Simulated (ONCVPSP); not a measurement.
**An ONCV potential for Pa, from input to tests**

Aim: build the potential from the settings below, then test how well it stands in for the atom: other configurations, scattering, ghost states and the plane-wave cutoff that it needs.

The numbers are computed with ONCVPSP 4.0.1 (PBE, scalar-relativistic, spin-unpolarised reference atom).

## (1) The atom and the settings

Typed settings, in words:

| Item | Value |
| --- | --- |
| element | protactinium (Pa, Z = 91) |
| type | optimised norm-conserving Vanderbilt (ONCV) |
| frozen core | [Xe] 4f14 5d10 6s2 |
| valence charge | 11 |
| reference configuration | 5f2 6p6 6d1 7s2 |
| partial waves | 7s: rc 3.40 bohr, ncon 4, nbas 7, qcut 1.6 1/bohr, 2 projectors, debl 1.4 Ha; 6p: rc 2.70 bohr, ncon 4, nbas 7, qcut 5.4 1/bohr, 2 projectors, debl 1.5 Ha; 6d: rc 3.15 bohr, ncon 5, nbas 8, qcut 3.5 1/bohr, 2 projectors, debl 3 Ha; 5f: rc 1.90 bohr, ncon 4, nbas 9, qcut 10.3 1/bohr, 2 projectors, debl 0.7 Ha |
| local potential | polynomial inside 1.30 bohr (lpopt 3, dvloc0 3 Ha) |
| core correction | Teter function, fcfact 5.5, rcfact 1.35 |

An earlier all-electron run gives the scale for the radii.

All-electron outer shells of the reference configuration (PBE, scalar-relativistic, ld1.x):

| shell | level (eV) | outermost node (bohr) | outermost maximum (bohr) |
| --- | --- | --- | --- |
| 6s | -45.67 | 0.80 | 1.39 |
| 6p | -22.40 | 0.91 | 1.65 |
| 7s | -4.16 | 1.79 | 3.54 |
| 6d | -2.37 | 1.10 | 2.46 |
| 5f | -2.35 | 0.45 | 1.11 |
| 7p | -1.16 | 2.27 | 5.02 |

## (2) Generation

Contents of Pa.dat:

```
# ATOM AND REFERENCE CONFIGURATION
# atsym  z   nc   nv     iexc    psfile
  Pa 91.00   14    4        4      upf
#
#   n    l    f
    1    0    2.00
    2    0    2.00
    2    1    6.00
    3    0    2.00
    3    1    6.00
    3    2   10.00
    4    0    2.00
    4    1    6.00
    4    2   10.00
    4    3   14.00
    5    0    2.00
    5    1    6.00
    5    2   10.00
    6    0    2.00
    5    3    2.00
    6    1    6.00
    6    2    1.00
    7    0    2.00
#
# PSEUDOPOTENTIAL AND OPTIMIZATION
# lmax
    3
#
#   l,   rc,      ep,       ncon, nbas, qcut
    0    3.40    0.00    4    7    1.60
    1    2.70    0.00    4    7    5.40
    2    3.15    0.00    5    8    3.50
    3    1.90    0.00    4    9   10.30
#
# LOCAL POTENTIAL
# lloc, lpopt,  rc(5),   dvloc0
    4    3    1.30    3.00
#
# VANDERBILT-KLEINMAN-BYLANDER PROJECTORs
# l, nproj, debl
    0    2    1.40
    1    2    1.50
    2    2    3.00
    3    2    0.70
#
# MODEL CORE CHARGE
# icmod, fcfact, rcfact
    3    5.50    1.35
#
# LOG DERIVATIVE ANALYSIS
# epsh1, epsh2, depsh
   -2.00    5.00    0.02
#
# OUTPUT GRID
# rlmax, drl
    6.00    0.01
#
# TEST CONFIGURATIONS
# ncnf
    4
# nvcnf
#   n    l    f
    4
    5    3    2.00
    6    1    6.00
    6    2    1.00
    7    0    1.00
#
    4
    5    3    2.00
    6    1    6.00
    6    2    1.00
    7    0    0.00
#
    4
    5    3    2.00
    6    1    6.00
    6    2    0.00
    7    0    0.00
#
    4
    5    3    2.00
    6    1    5.00
    6    2    1.00
    7    0    2.00
#
```

Command:

```bash
$ oncvpsp.x < Pa.dat > Pa.out
```

Output in Pa.out (without the consistency checks and plot data):

```text
ONCVPSP  (Optimized Norm-Conservinng Vanderbilt PSeudopotential)
scalar-relativistic version 4.0.1

#   n    l    f        energy (Ha)
    1    0    2.00    -4.1546853E+03
    2    0    2.00    -7.7355449E+02
    2    1    6.00    -6.4460780E+02
    3    0    2.00    -1.9454689E+02
    3    1    6.00    -1.5866948E+02
    3    2   10.00    -1.2712722E+02
    4    0    2.00    -4.9199858E+01
    4    1    6.00    -3.7481585E+01
    4    2   10.00    -2.5541853E+01
    4    3   14.00    -1.2821081E+01
    5    0    2.00    -1.0828283E+01
    5    1    6.00    -7.2366864E+00
    5    2   10.00    -3.4216889E+00
    6    0    2.00    -1.6784962E+00
    5    3    2.00    -8.6325789E-02
    6    1    6.00    -8.2314797E-01
    6    2    1.00    -8.6940011E-02
    7    0    2.00    -1.5294154E-01

Reference configufation results
  iterations    26
  all-electron total energy (Ha)   -2.72059121D+04

Begin loop to  construct optimized pseudo wave functions
and semi-local pseudopoentials for all angular momenta

   Wellstate for l =  0  n =  9
     eigenvalue =   1.2471
     asymptotic potential =   1.7471
     half-point radius =  6.0314

Calculating optimized projector #   1

 for l=   0

    Fraction of norm inside rc  0.325167
    Optimizing pswf for qcut=   1.59 a_B^-1,  ecut=   1.27 Ha
    Residual kinetic energy error=  3.77D-03 Ha

    Energy error per electron        Cutoff
         Ha          eV             Ha
         0.01000     0.27211        0.90
         0.00100     0.02721        2.39
         0.00010     0.00272        7.67
         0.00001     0.00027        9.62

Calculating optimized projector #   2

 for l=   0

    Fraction of norm inside rc  0.180573
    Optimizing pswf for qcut=   1.59 a_B^-1,  ecut=   1.27 Ha
    Residual kinetic energy error=  2.44D-01 Ha

    Energy error per electron        Cutoff
         Ha          eV             Ha
         0.01000     0.27211        4.02
         0.00100     0.02721        8.56
         0.00010     0.00272       11.26
         0.00001     0.00027       15.96

   Wellstate for l =  1  n =  8
     eigenvalue =   0.6769
     asymptotic potential =   1.1769
     half-point radius =  6.2335

Calculating optimized projector #   1

 for l=   1

    Fraction of norm inside rc  0.902720
    Optimizing pswf for qcut=   5.41 a_B^-1,  ecut=  14.61 Ha
    Residual kinetic energy error=  1.80D-07 Ha

    Energy error per electron        Cutoff
         Ha          eV             Ha
         0.01000     0.27211        3.55
         0.00100     0.02721        8.18
         0.00010     0.00272       10.46
         0.00001     0.00027       12.16

Calculating optimized projector #   2

 for l=   1

    Fraction of norm inside rc  0.121775
    Optimizing pswf for qcut=   5.41 a_B^-1,  ecut=  14.61 Ha
    Residual kinetic energy error=  1.77D-06 Ha

    Energy error per electron        Cutoff
         Ha          eV             Ha
         0.01000     0.27211        3.61
         0.00100     0.02721        8.83
         0.00010     0.00272       11.39
         0.00001     0.00027       13.39

   Wellstate for l =  2  n =  9
     eigenvalue =   2.9131
     asymptotic potential =   3.4131
     half-point radius =  5.0042

Calculating optimized projector #   1

 for l=   2

    Fraction of norm inside rc  0.531778
    Optimizing pswf for qcut=   3.50 a_B^-1,  ecut=   6.12 Ha
    Residual kinetic energy error=  1.58D-05 Ha

    Energy error per electron        Cutoff
         Ha          eV             Ha
         0.01000     0.27211        3.13
         0.00100     0.02721        4.36
         0.00010     0.00272        5.33
         0.00001     0.00027        7.48

Calculating optimized projector #   2

 for l=   2

    Fraction of norm inside rc  0.223369
    Optimizing pswf for qcut=   3.50 a_B^-1,  ecut=   6.12 Ha
    Residual kinetic energy error=  7.64D-04 Ha

    Energy error per electron        Cutoff
         Ha          eV             Ha
         0.01000     0.27211        5.30
         0.00100     0.02721        6.04
         0.00010     0.00272        9.28
         0.00001     0.00027       23.15

   Wellstate for l =  3  n =  6
     eigenvalue =   0.6137
     asymptotic potential =   1.1137
     half-point radius =  4.8508

Calculating optimized projector #   1

 for l=   3

    Fraction of norm inside rc  0.727240
    Optimizing pswf for qcut=  10.29 a_B^-1,  ecut=  52.98 Ha
    Residual kinetic energy error=  2.02D-07 Ha

    Energy error per electron        Cutoff
         Ha          eV             Ha
         0.01000     0.27211       29.65
         0.00100     0.02721       35.90
         0.00010     0.00272       40.96
         0.00001     0.00027       45.08

Calculating optimized projector #   2

 for l=   3

    Fraction of norm inside rc  0.109717
    Optimizing pswf for qcut=  10.29 a_B^-1,  ecut=  52.98 Ha
    Residual kinetic energy error=  1.67D-08 Ha

    Energy error per electron        Cutoff
         Ha          eV             Ha
         0.01000     0.27211       26.62
         0.00100     0.02721       33.85
         0.00010     0.00272       39.63
         0.00001     0.00027       44.30

Construct Vanderbilt / Kleinmman-Bylander projectors

B matrix Hermiticity error, ll=   0
   1   2   -6.1710E-05

  Orthonormal projector coefficients  6.1038E+00  6.9374E-01

B matrix Hermiticity error, ll=   1
   1   2   -1.2777E-04

  Orthonormal projector coefficients  6.1170E+00  8.5037E-01

B matrix Hermiticity error, ll=   2
   1   2    1.1949E-04

  Orthonormal projector coefficients  4.5866E+00  5.5264E-01

B matrix Hermiticity error, ll=   3
   1   2    9.4387E-05

  Orthonormal projector coefficients -4.7623E+00 -9.8662E-01

Model core correction analysis
  based on d2Exc/dn_idn_j

d2excae - all-electron derivatives

   -1.439192D-02   -1.333826D-02   -6.117152D-03   -3.433725D-03
   -1.333794D-02   -2.047162D-02   -9.617827D-03   -3.097723D-03
   -6.116829D-03   -9.617701D-03   -1.620255D-02   -1.580491D-02
   -3.432990D-03   -3.096939D-03   -1.580213D-02   -2.219488D-02

d2excps - pseudofunction derivatives with no core correction

   -3.653729D-02   -2.416700D-02   -7.725991D-03   -3.433200D-03
   -2.416877D-02   -2.481754D-02   -1.066232D-02   -3.821037D-03
   -7.725942D-03   -1.066222D-02   -1.662497D-02   -1.647823D-02
   -3.432446D-03   -3.820254D-03   -1.647529D-02   -2.239573D-02

rms 2nd derivative error    6.862052E-03

rmatch, rhocmatch    1.4346    2.5085

Teter function model core charge with specified parameters

d2excps - pseudofunction derivatives with core correction

   -1.994049D-02   -1.574624D-02   -6.644925D-03   -3.292260D-03
   -1.574610D-02   -1.908089D-02   -9.703414D-03   -3.736889D-03
   -6.644631D-03   -9.703322D-03   -1.630015D-02   -1.637947D-02
   -3.291486D-03   -3.736159D-03   -1.637642D-02   -2.232372D-02

rms 2nd derivative error    1.703551E-03

Pseudoatom total energy  -28.769488

Diagnostic tests using Vanderbilt-Kleinman-Bylander pseudopotentials
  1 or more projectors used as specified by nproj input data

   l    rcore       rmatch      e in        delta e   norm test  slope test

   0   3.4152745   3.5189696  -0.1529415  -0.0000002   1.0000119   0.9999732
   0   3.4152745   3.5189696   1.2470585   0.0000062   0.9997503   0.9997503

   1   2.7046083   2.7867260  -0.8231480  -0.0000003   1.0000814   1.0000833
   1   2.7046083   2.7867260   0.6768520   0.0000098   1.0001640   1.0001640

   2   3.1597438   3.2556805  -0.0869400   0.0000000   1.0000137   1.0000154
   2   3.1597438   3.2556805   2.9130600   0.0000021   1.0001435   1.0001435

   3   1.9003059   1.9580033  -0.0863258   0.0000009   1.0001381   1.0001273
   3   1.9003059   1.9580033   0.6136742  -0.0000030   1.0003025   1.0003025

 Testing for bound ghosts
   n   l    E NL Schr. Eq   E Basis Diag.   E Cutoff

       0                       -3.737860     15.98  WARNING - GHOST(-)
   1   0       -0.152942       -0.152043     15.98

   2   1       -0.823148       -0.823132     30.62

   3   2       -0.086940       -0.085754     34.46

   4   3       -0.086325       -0.084168    136.70

 Testing for highly-localized positive-energy ghosts
       l    <radius>/rc     E Basis Diag.   E Cutoff

       0        0.321759        1.123929     15.98  WARNING - GHOST(+)

       1        0.633386        3.328800     30.62  WARNING - GHOST(+)

Test configuration 0

   n   l     f        eae           eps        diff
   1   0  2.0000-4154.68530992
   2   0  2.0000 -773.55449101
   2   1  6.0000 -644.60780147
   3   0  2.0000 -194.54688727
   3   1  6.0000 -158.66947650
   3   2 10.0000 -127.12722405
   4   0  2.0000  -49.19985823
   4   1  6.0000  -37.48158467
   4   2 10.0000  -25.54185322
   4   3 14.0000  -12.82108057
   5   0  2.0000  -10.82828321
   5   1  6.0000   -7.23668636
   5   2 10.0000   -3.42168886
   6   0  2.0000   -1.67849623
   5   3  2.0000   -0.08632579   -0.08632493    8.57D-07
   6   1  6.0000   -0.82314797   -0.82314830   -3.24D-07
   6   2  1.0000   -0.08694001   -0.08693997    4.12D-08
   7   0  2.0000   -0.15294154   -0.15294172   -1.72D-07

    Total energies and differences
      AE_ref= -2.72059121D+04  AE_tst= -2.72059121D+04  dif=  0.00D+00
      PS_ref= -2.87694876D+01  PS_tst= -2.87694876D+01  dif= -4.26D-14
      PSP excitation error=  4.26D-14

Test configuration 1

   n   l     f        eae           eps        diff
   1   0  2.0000-4154.90484182
   2   0  2.0000 -773.77307623
   2   1  6.0000 -644.82640850
   3   0  2.0000 -194.76509858
   3   1  6.0000 -158.88768961
   3   2 10.0000 -127.34542134
   4   0  2.0000  -49.41815197
   4   1  6.0000  -37.69987797
   4   2 10.0000  -25.76012630
   4   3 14.0000  -13.03931303
   5   0  2.0000  -11.04646966
   5   1  6.0000   -7.45489924
   5   2 10.0000   -3.63992666
   6   0  2.0000   -1.89764800
   5   3  2.0000   -0.30351934   -0.30072931    2.79D-03
   6   1  6.0000   -1.04214808   -1.04028820    1.86D-03
   6   2  1.0000   -0.28714305   -0.28681268    3.30D-04
   7   0  1.0000   -0.33524932   -0.33549423   -2.45D-04

    Total energies and differences
      AE_ref= -2.72059121D+04  AE_tst= -2.72056700D+04  dif=  2.42D-01
      PS_ref= -2.87694876D+01  PS_tst= -2.85271086D+01  dif=  2.42D-01
      PSP excitation error= -2.50D-04

Test configuration 2

   n   l     f        eae           eps        diff
   1   0  2.0000-4155.16060262
   2   0  2.0000 -774.02761036
   2   1  6.0000 -645.08096444
   3   0  2.0000 -195.01908054
   3   1  6.0000 -159.14167013
   3   2 10.0000 -127.59939485
   4   0  2.0000  -49.67216155
   4   1  6.0000  -37.95387320
   4   2 10.0000  -26.01408743
   4   3 14.0000  -13.29321723
   5   0  2.0000  -11.30010344
   5   1  6.0000   -7.70848227
   5   2 10.0000   -3.89339336
   6   0  2.0000   -2.15114601
   5   3  2.0000   -0.55399868   -0.54672790    7.27D-03
   6   1  6.0000   -1.29344653   -1.28879862    4.65D-03
   6   2  1.0000   -0.51443198   -0.51340616    1.03D-03

    Total energies and differences
      AE_ref= -2.72059121D+04  AE_tst= -2.72052355D+04  dif=  6.77D-01
      PS_ref= -2.87694876D+01  PS_tst= -2.80919966D+01  dif=  6.77D-01
      PSP excitation error= -8.02D-04

Test configuration 3

psatom: WARNING lschvkbb convergence error n,l,iter=   4   3   4
ea(ii),et,emin,emax -9.489821E-02 -1.043880E-01 -1.043880E-01 -1.043880E-01
run_config: WARNING for fully non-local PS atom, stg. 1
 WARNING no output for configuration 4

Test configuration 4

   n   l     f        eae           eps        diff
   1   0  2.0000-4155.06146282
   2   0  2.0000 -773.92503387
   2   1  6.0000 -644.97874006
   3   0  2.0000 -194.91367113
   3   1  6.0000 -159.03627954
   3   2 10.0000 -127.49405682
   4   0  2.0000  -49.56599627
   4   1  6.0000  -37.84765731
   4   2 10.0000  -25.90777102
   4   3 14.0000  -13.18668349
   5   0  2.0000  -11.19171504
   5   1  6.0000   -7.59999580
   5   2 10.0000   -3.78413902
   6   0  2.0000   -2.02321238
   5   3  2.0000   -0.42576520   -0.43377442   -8.01D-03
   6   1  5.0000   -1.14905527   -1.15503564   -5.98D-03
   6   2  1.0000   -0.35205937   -0.35317121   -1.11D-03
   7   0  2.0000   -0.37820310   -0.37598417    2.22D-03

    Total energies and differences
      AE_ref= -2.72059121D+04  AE_tst= -2.72049322D+04  dif=  9.80D-01
      PS_ref= -2.87694876D+01  PS_tst= -2.77855425D+01  dif=  9.84D-01
      PSP excitation error= -3.99D-03
```

It took 6.8 s on 1 thread of AMD EPYC 7R13, shared host.

Partial waves on a coarse radial grid (AE all-electron, PS pseudo):

```csv
r (bohr),6p AE,6p PS
0.170,-0.0091,0.0183
0.340,0.1935,0.0725
0.510,-0.3479,0.1596
0.680,-0.4296,0.2738
0.850,-0.1287,0.4051
1.020,0.2556,0.5395
1.190,0.5659,0.6614
1.360,0.7616,0.7559
1.530,0.8537,0.8129
1.700,0.8684,0.8284
1.870,0.8319,0.8056
2.040,0.7656,0.7527
2.210,0.6851,0.6806
2.380,0.6007,0.5998
2.550,0.5188,0.5187
2.720,0.4430,0.4430
2.890,0.3751,0.3750
3.060,0.3154,0.3153
3.230,0.2638,0.2638
3.400,0.2197,0.2197
3.570,0.1823,0.1823
3.740,0.1509,0.1508
3.910,0.1245,0.1245
4.080,0.1025,0.1025
4.250,0.0842,0.0842
4.420,0.0691,0.0691
```

Densities times 4π (e/bohr³); a dash where the program caps the true core:

```csv
r (bohr),pseudo valence,true core,model core
0.170,0.07207,–,13.46
0.510,1.015,–,11.06
0.850,2.901,–,7.415
1.190,2.982,7.664,3.982
1.530,2.245,1.67,1.66
1.870,1.426,0.425,0.5063
2.210,0.7762,0.1137,0.09969
2.550,0.4034,0.03047,0.00888
2.890,0.2243,0.008117,4.403e-06
3.230,0.1381,0.002154,0.0002916
3.570,0.09156,0.0005706,7.834e-05
3.910,0.06316,0.0001512,5.681e-07
4.250,0.04419,4.009e-05,1.314e-05
```

## (3) The configuration tests of the same run

1 test gave no usable energy difference (5f2 6p6 6d0 7s0).

Energies count from the reference configuration 5f2 6p6 6d1 7s2; the error is all-electron less pseudo.

| valence configuration | charge | ΔE all-electron (eV) | error AE − PS (meV) |
| --- | --- | --- | --- |
| 5f2 6p6 6d1 7s1 | +1 | 6.589 | -6.8 |
| 5f2 6p6 6d1 7s0 | +2 | 18.414 | -22 |
| 5f2 6p5 6d1 7s2 | +1 | 26.666 | -109 |

## (4) Scattering by logarithmic derivatives

Taken from the files of the generation run. The phase is arctan(r·R′/R) of the radial function R, unwrapped, with energies in Ha. A pole is an energy at which the radial function vanishes at the test radius. The pseudo phase is shifted by a multiple of π to meet the all-electron one at the reference energy. Levels narrower than the energy grid can be missing from the poles. The last column is the largest difference on the grid between −0.5 and +0.5 Ha.

```tsv
channel	radius (bohr)	reference (Ha)	poles AE	poles PS	window around the reference with phases within 0.05 rad (Ha)	largest difference near zero (rad)
s	3.46	-0.15	-1.67, 0.68, 3.62	0.67, 1.14, 3.60	-1.6 to 1.1	0.006
p	2.74	-0.82	-0.56, 3.11	-0.56, 2.86, 3.78	below 3.0	0.000
d	3.20	-0.09	0.35, 3.00	0.34, 3.00	below 1.2	0.001
f	1.92	-0.09	0.50	0.50	the whole range	0.000
```

Phases (rad) along the scan:

```csv
E (Ha),s AE,s PS,d AE,d PS
-1.98,1.367,-1.761,1.375,1.375
-1.62,-1.728,-1.792,1.346,1.346
-1.26,-1.829,-1.842,1.300,1.300
-0.90,-1.932,-1.940,1.213,1.213
-0.54,-2.230,-2.238,0.958,0.957
-0.18,-3.729,-3.729,-0.627,-0.628
0.18,-4.492,-4.494,-1.462,-1.462
0.54,-4.671,-4.674,-1.665,-1.667
0.90,-4.771,-4.776,-1.869,-1.875
1.26,-4.883,-8.025,-2.643,-2.693
1.62,-5.173,-8.287,-4.228,-4.243
1.98,-6.993,-9.928,-4.517,-4.520
2.34,-7.609,-10.714,-4.618,-4.619
2.70,-7.737,-10.863,-4.676,-4.676
3.06,-7.796,-10.930,-4.720,-4.720
3.42,-7.836,-10.976,-4.762,-4.764
3.78,-7.869,-11.017,-4.816,-4.824
4.14,-7.903,-11.070,-4.910,-4.972
4.50,-7.948,-11.189,-5.230,-6.931
4.86,-8.032,-12.583,-7.111,-7.742
```

## (5) Convergence and ghost test

From the same output: the cutoffs (Ha) at which the residual kinetic energy of the hardest occupied pseudo-wave falls to 1 and 0.1 mHa per electron are 36 Ha and 41 Ha.

The program's own ghost test: GHOST(-) flagged for s at -101.7 eV; GHOST(+) flagged for s at 30.6 eV, p at 90.6 eV.

Cutoff (Ha) at which the first wave of each channel reaches a given error (Ha per electron):

| error | s | p | d | f |
| --- | --- | --- | --- | --- |
| 1.0e-02 | 0.9 | 3.5 | 3.1 | 29.6 |
| 3.2e-03 | 1.5 | 6.1 | 3.7 | 32.9 |
| 1.0e-03 | 2.4 | 8.2 | 4.4 | 35.9 |
| 3.2e-04 | 4.5 | 9.4 | 4.9 | 38.4 |
| 1.0e-04 | 7.7 | 10.5 | 5.3 | 41.0 |
| 3.2e-05 | 8.7 | 11.3 | 5.8 | 43.0 |
| 1.0e-05 | 9.6 | 12.2 | 7.5 | 45.1 |

## (6) Outcome

```
                                                quantity                                            value
  cutoffs for 1 and 0.1 mHa per electron, occupied waves                                  36 Ha and 41 Ha
                                            bound ghosts                                  s at -101.71 eV
                                          GHOST(+) flags                           s at 31 eV, p at 91 eV
                            largest test error (AE − PS)  -109 meV, for 5f2 6p5 6d1 7s2 (1 test unsolved)
largest phase difference near zero energy, channels read                                        0.006 rad
 rms error of d²Exc/dn², without and with the model core                                6.86 and 1.70 mHa
```

In words: A bound ghost (s) makes it unfit for use: electrons can fall into a state that the atom doesn't have. The worst unpolarised test, 5f2 6p5 6d1 7s2, is off by 109 meV on 26.7 eV; by total energies transferability rates as poor. Of the tests 1 gave no usable energy difference, which is a warning in itself. By its cutoff, 36 Ha for the looser tolerance, it is hard. At the looser tolerance the 5f wave is the slowest; 6p needs 8 Ha. Near zero energy the phases of the channels with partial waves agree within 0.006 rad. The program also flags highly localised states, GHOST(+) (s, p). These are tests on the free atom; a crystal test is still owed.
